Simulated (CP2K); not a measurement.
**AlSiNH6O (SMILES O[SiH2][NH][AlH2]): B3LYP/6-31G(d) (spherical functions)**

What is the energy change on altering one bond length of AlSiNH6O at B3LYP/6-31G* (spherical functions)? 

The results are computed with CP2K 2026.2.

2 further runs of the same task are left out: 1 that didn't finish, 1 set aside as unsound or not needed.

## 1. The molecule

The species is AlSiNH6O (10 atoms), meant as a singlet with charge 0. SMILES: `O[SiH2][NH][AlH2]`. The coordinates come from a PBE0-D4/def2-TZVP relaxation. This is one conformer, not always the lowest.

Bond lengths: O1–Si2 1.650 Å, Si2–N3 1.711 Å, N3–Al4 1.785 Å, O1–H5 0.958 Å, Si2–H6 1.486 Å, Si2–H7 1.491 Å, N3–H8 1.013 Å, Al4–H9 1.580 Å, Al4–H10 1.583 Å. Some angles: O1–Si2–N3 109.6°, Si2–N3–Al4 128.8°, O1–Si2–H6 111.3°, O1–Si2–H7 107.7°, N3–Si2–H6 106.5°, N3–Si2–H7 112.1°, Si2–O1–H5 117.1°, Si2–N3–H8 114.7°, Al4–N3–H8 116.5°, N3–Al4–H9 118.3°.

## 2. A single-point energy at B3LYP/6-31G(d) (spherical functions)

molecule.xyz

```xyz
10

O     -1.817400    -0.693800    -1.056500
Si    -0.576600     0.373900    -0.851600
N      0.693300    -0.382300     0.009600
Al     1.233300    -0.094800     1.686300
H     -2.399800    -0.547900    -1.803100
H     -1.000200     1.543800    -0.039500
H     -0.142800     0.831300    -2.203200
H      1.159400    -1.127800    -0.493000
H      0.508400     1.030600     2.525200
H      2.425400    -0.984200     2.228700
```

mol.inp

```
&GLOBAL
 PROJECT_NAME mol
 RUN_TYPE ENERGY
 PRINT_LEVEL MEDIUM
&END GLOBAL

&FORCE_EVAL
 METHOD QS
 &DFT
  BASIS_SET_FILE_NAME ./6_31gs.basis
  POTENTIAL_FILE_NAME POTENTIAL
  &QS
   METHOD GAPW
   EPS_DEFAULT 1.0E-10
  &END QS
  &MGRID
   CUTOFF 280
   REL_CUTOFF 50
   NGRIDS 4
  &END MGRID
  &POISSON
   PERIODIC NONE
   POISSON_SOLVER MULTIPOLE
  &END POISSON
  # SCF settings
  &SCF
   SCF_GUESS ATOMIC
   EPS_SCF 1.0E-07
   MAX_SCF 80
   ADDED_MOS 10
   &DIAGONALIZATION
    ALGORITHM STANDARD
   &END DIAGONALIZATION
   &MIXING
    METHOD DIRECT_P_MIXING
    ALPHA 0.4
   &END MIXING
  &END SCF
  # functional
  &XC
   &XC_FUNCTIONAL
    &HYB_GGA_XC_B3LYP
    &END HYB_GGA_XC_B3LYP
   &END XC_FUNCTIONAL
   # exact exchange
   &HF
    FRACTION 0.2
    &SCREENING
     EPS_SCHWARZ 1.0E-10
    &END SCREENING
    &MEMORY
     MAX_MEMORY 1050
    &END MEMORY
   &END HF
  &END XC
  &PRINT
   &MOMENTS
    PERIODIC F
    REFERENCE COM
    MAX_MOMENT 1
   &END MOMENTS
   &MO ON
    ENERGIES T
    OCCUPATION_NUMBERS T
    NDIGITS 6
    &EACH
     QS_SCF 0
    &END EACH
    ADD_LAST NUMERIC
   &END MO
   &LOWDIN ON
   &END LOWDIN
   &HIRSHFELD OFF
   &END HIRSHFELD
  &END PRINT
 &END DFT
 &SUBSYS
  &CELL
   ABC 11.8 9.7 11.7
   PERIODIC NONE
  &END CELL
  &TOPOLOGY
   COORD_FILE_NAME molecule.xyz
   COORD_FILE_FORMAT XYZ
   &CENTER_COORDINATES
   &END CENTER_COORDINATES
  &END TOPOLOGY
  &KIND O
   BASIS_SET 6-31Gs
   POTENTIAL ALL
   LEBEDEV_GRID 194
   RADIAL_GRID 100
  &END KIND
  &KIND Si
   BASIS_SET 6-31Gs
   POTENTIAL ALL
   LEBEDEV_GRID 194
   RADIAL_GRID 100
  &END KIND
  &KIND N
   BASIS_SET 6-31Gs
   POTENTIAL ALL
   LEBEDEV_GRID 194
   RADIAL_GRID 100
  &END KIND
  &KIND Al
   BASIS_SET 6-31Gs
   POTENTIAL ALL
   LEBEDEV_GRID 194
   RADIAL_GRID 100
  &END KIND
  &KIND H
   BASIS_SET 6-31Gs
   POTENTIAL ALL
   LEBEDEV_GRID 194
   RADIAL_GRID 100
  &END KIND
 &END SUBSYS
&END FORCE_EVAL
```

Run with:

```console
OMP_NUM_THREADS=1 cp2k.psmp mol.inp > mol.out
```

Standard output:

```text
CP2K| version string:                                       CP2K version 2026.2
 CP2K| Input file name                                                   mol.inp

 GLOBAL| Basis set file name                                      ./6_31gs.basis
 GLOBAL| Potential file name                                           POTENTIAL
 GLOBAL| Coordinate file name                                       molecule.xyz
 GLOBAL| Method name                                                        CP2K
 GLOBAL| Project name                                                        mol
 GLOBAL| Run type                                                         ENERGY
 GLOBAL| FFT library                                                       FFTW3
 GLOBAL| Diagonalization library                                       ScaLAPACK
 GLOBAL| Global print level                                               MEDIUM
 GLOBAL| Total number of message passing processes                             1
 GLOBAL| Number of threads for this process                                    1
 GLOBAL| CPU model name                                                  UNKNOWN

 CELL| Volume [angstrom^3]:                                          1339.182000
 CELL| Vector a [angstrom]:      11.800     0.000     0.000   |a| =    11.800000
 CELL| Vector b [angstrom]:       0.000     9.700     0.000   |b| =     9.700000
 CELL| Vector c [angstrom]:       0.000     0.000    11.700   |c| =    11.700000
 CELL| Angle (b,c), alpha [degree]:                                    90.000000
 CELL| Angle (a,c), beta  [degree]:                                    90.000000
 CELL| Angle (a,b), gamma [degree]:                                    90.000000
 CELL| Numerically orthorhombic:                                             YES
 CELL| Periodicity                                                          NONE

 GENERATE|  Preliminary Number of Bonds generated:                             0
 GENERATE|  Achieved consistency in connectivity generation.

 PW_GRID| Information for grid number                                          1
 PW_GRID| Cutoff [a.u.]                                                     22.9
 PW_GRID| spherical cutoff:                                                   NO
 PW_GRID|   Bounds   1              0      49                Points:          50
 PW_GRID|   Bounds   2              0      49                Points:          50
 PW_GRID|   Bounds   3              0      49                Points:          50
 PW_GRID| Volume element (a.u.^3)  0.7230E-01     Volume (a.u.^3)      9037.2482
 PW_GRID| Grid span                                                    HALFSPACE

 DFT| Spin restricted Kohn-Sham (RKS) calculation                            RKS
 DFT| Multiplicity                                                             1
 DFT| Number of spin states                                                    1
 DFT| Charge                                                                   0
 DFT| Self-interaction correction (SIC)                                       NO
 DFT| Cutoffs: density                                              1.000000E-10
 DFT|          gradient                                             1.000000E-10
 DFT|          tau                                                  1.000000E-10
 DFT|          cutoff_smoothing_range                               0.000000E+00
 DFT| XC density smoothing                                                  NONE
 DFT| XC derivatives                                                          PW

 FUNCTIONAL| HYB_GGA_XC_B3LYP:
 FUNCTIONAL| {scale=1.000, spin-unpolarized}

[... 281 lines left out ...]
  Step     Update method      Time    Convergence         Total energy    Change
[... 1 line left out ...]
  Decoupling Energy:                                               0.0000729706
[... 2 lines left out ...]
  Decoupling Energy:                                               0.0000301314
[... 1 line left out ...]
  Decoupling Energy:                                               0.0000185064
[... 1 line left out ...]
  Decoupling Energy:                                               0.0000140344
[... 1 line left out ...]
  Decoupling Energy:                                               0.0000115303
[... 1 line left out ...]
  Decoupling Energy:                                               0.0000099499
[... 1 line left out ...]
  Decoupling Energy:                                               0.0000078741
     7 DIIS/Diag.  0.46E-03    1.5     0.00230354      -665.5876127831  1.77E-02
  Decoupling Energy:                                               0.0000079835
     8 DIIS/Diag.  0.37E-03    1.5     0.00159934      -665.5876130190 -2.36E-07
  Decoupling Energy:                                               0.0000078056
     9 DIIS/Diag.  0.18E-03    1.5     0.00049681      -665.5876136401 -6.21E-07
  Decoupling Energy:                                               0.0000078731
    10 DIIS/Diag.  0.46E-04    1.5     0.00001524      -665.5876137792 -1.39E-07
  Decoupling Energy:                                               0.0000078724
    11 DIIS/Diag.  0.14E-04    1.5     0.00000448      -665.5876137800 -7.87E-10
  Decoupling Energy:                                               0.0000078709
    12 DIIS/Diag.  0.39E-05    1.5     0.00000183      -665.5876137800 -6.29E-11
  Decoupling Energy:                                               0.0000078710
    13 DIIS/Diag.  0.23E-05    1.5     0.00000069      -665.5876137801 -6.25E-12
  Decoupling Energy:                                               0.0000078711
    14 DIIS/Diag.  0.16E-06    1.5     0.00000014      -665.5876137801 -2.05E-12
  Decoupling Energy:                                               0.0000078711
    15 DIIS/Diag.  0.71E-07    1.5     0.00000003      -665.5876137801 -4.55E-13

  *** SCF run converged in    15 steps ***

  Electronic density on regular grids:        -33.4902391447       14.5097608553
  Core density on regular grids:               48.0000000000        0.0000000000
  Hard and soft densities (Lebedev):          -66.4888559377      -51.9790959966
  Total Rho_soft + Rho1_hard - Rho1_soft      -47.9999990858
  Total charge density (r-space):               0.0000009142
  Total Rho_soft + Rho0_soft (g-space):        -0.0000041131

  Overlap energy of the core charge distribution:               0.00000037494804
  Self energy of the core charge distribution:               -360.77521421296456
  Core Hamiltonian energy:                                   -305.28704142354610
  Hartree energy:                                             102.73914147537202
  Exchange-correlation energy:                                -15.32885869069323
  Hartree-Fock Exchange energy:                               -11.12119779275832

  GAPW| Exc from hard and soft atomic rho1:                   -31.05758295452608
  GAPW| local Eh = 1 center integrals:                        -44.75686055588744

  Total energy:                                              -665.58761378005556

 MO| EIGENVALUES AND OCCUPATION NUMBERS
 MO|
 MO|  Index      Eigenvalue [a.u.]        Eigenvalue [eV]             Occupation
 MO|      1             -66.139959           -1799.759825               2.000000
 MO|      2             -56.029668           -1524.644812               2.000000
 MO|      3             -19.134580            -520.678405               2.000000
[... 30 lines of this table left out ...]
 MO|     34               0.151188               4.114044               0.000000
 MO| Sum:                                                              48.000000
 MO| E(Fermi):           -0.276385 a.u.         -7.520818 eV
 MO| Band gap:            0.240979 a.u.          6.557361 eV

 !-----------------------------------------------------------------------------!
                     Mulliken Population Analysis

 #  Atom  Element  Kind  Atomic population                           Net charge
       1     O        1          8.709149                             -0.709149
       2     Si       2         13.236672                              0.763328
       3     N        3          7.821791                             -0.821791
[... 6 lines of this table left out ...]
      10     H        5          1.102870                             -0.102870
 # Total charge                             48.000000                  0.000000

 !-----------------------------------------------------------------------------!

 LOWDIN POPULATION ANALYSIS

 #  Atom  Element  Kind  Atomic population                           Net charge
       1     O        1          8.542202                             -0.542202
       2     Si       2         13.473868                              0.526132
       3     N        3          7.570745                             -0.570745
[... 6 lines of this table left out ...]
      10     H        5          1.070671                             -0.070671
 # Total charge                             48.000000                  0.000000

 ELECTRIC/MAGNETIC MOMENTS
  Reference Point [Bohr]             11.08932890      8.61117425     10.85495232
  Charges
    Electronic=    -48.00000000    Core=    48.00000000    Total=     0.00000000
  Dipoles are based on the traditional operator.
  Dipole moment [Debye]
    X= -0.7875679E-02 Y= -0.1612133E+00 Z= -0.1575634E+01  Total=      1.5838795

 ENERGY| Total FORCE_EVAL ( QS ) energy [hartree]           -665.587613780055563

 MEMORY| Estimated peak process memory [MiB]                                 715

 -------------------------------------------------------------------------------
 ----                             MULTIGRID INFO                            ----
 -------------------------------------------------------------------------------
 count for grid        1:          27764          cutoff [a.u.]          140.00
 count for grid        2:           3127          cutoff [a.u.]           46.67
 count for grid        3:           1110          cutoff [a.u.]           15.56
 count for grid        4:             95          cutoff [a.u.]            5.19
 total gridlevel count  :          32096

 -------------------------------------------------------------------------------
 -                                                                             -
 -                                T I M I N G                                  -
 -                                                                             -
 -------------------------------------------------------------------------------
 SUBROUTINE                       CALLS  ASD         SELF TIME        TOTAL TIME
                                MAXIMUM       AVERAGE  MAXIMUM  AVERAGE  MAXIMUM
 CP2K                                 1  1.0    0.020    0.020   27.697   27.697
 qs_energies                          1  2.0    0.000    0.000   27.360   27.360
 scf_env_do_scf                       1  3.0    0.000    0.000   27.211   27.211
 scf_env_do_scf_inner_loop           15  4.0    0.001    0.001   27.210   27.210
 qs_ks_update_qs_env                 15  5.0    0.000    0.000   25.880   25.880
 rebuild_ks_matrix                   15  6.0    0.000    0.000   25.879   25.879
 qs_ks_build_kohn_sham_matrix        15  7.0    0.002    0.002   25.879   25.879
 qs_vxc_create                       15  8.0    0.000    0.000   12.785   12.785
 xc_vxc_pw_create                    15  9.0    0.094    0.094   12.785   12.785
 xc_functional_eval                 315 10.0    0.001    0.001   11.550   11.550
 libxc_lda_eval                     315 11.0   11.545   11.545   11.548   11.548
 xc_rho_set_and_dset_create          15 10.0    0.064    0.064   10.472   10.472
 fft_wrap_pw1pw2                    275 10.3    0.003    0.003    5.637    5.637
 hfx_ks_matrix                       15  8.0    0.000    0.000    5.484    5.484
 integrate_four_center               15  9.0    0.002    0.002    5.483    5.483
 -------------------------------------------------------------------------------

 -------------------------------------------------------------------------------
```

Run time: 28 s. Hardware: 1 thread of Arm Neoverse V2, shared host; peak memory 0.7 GiB.

(Continued in part 2 of 2.)
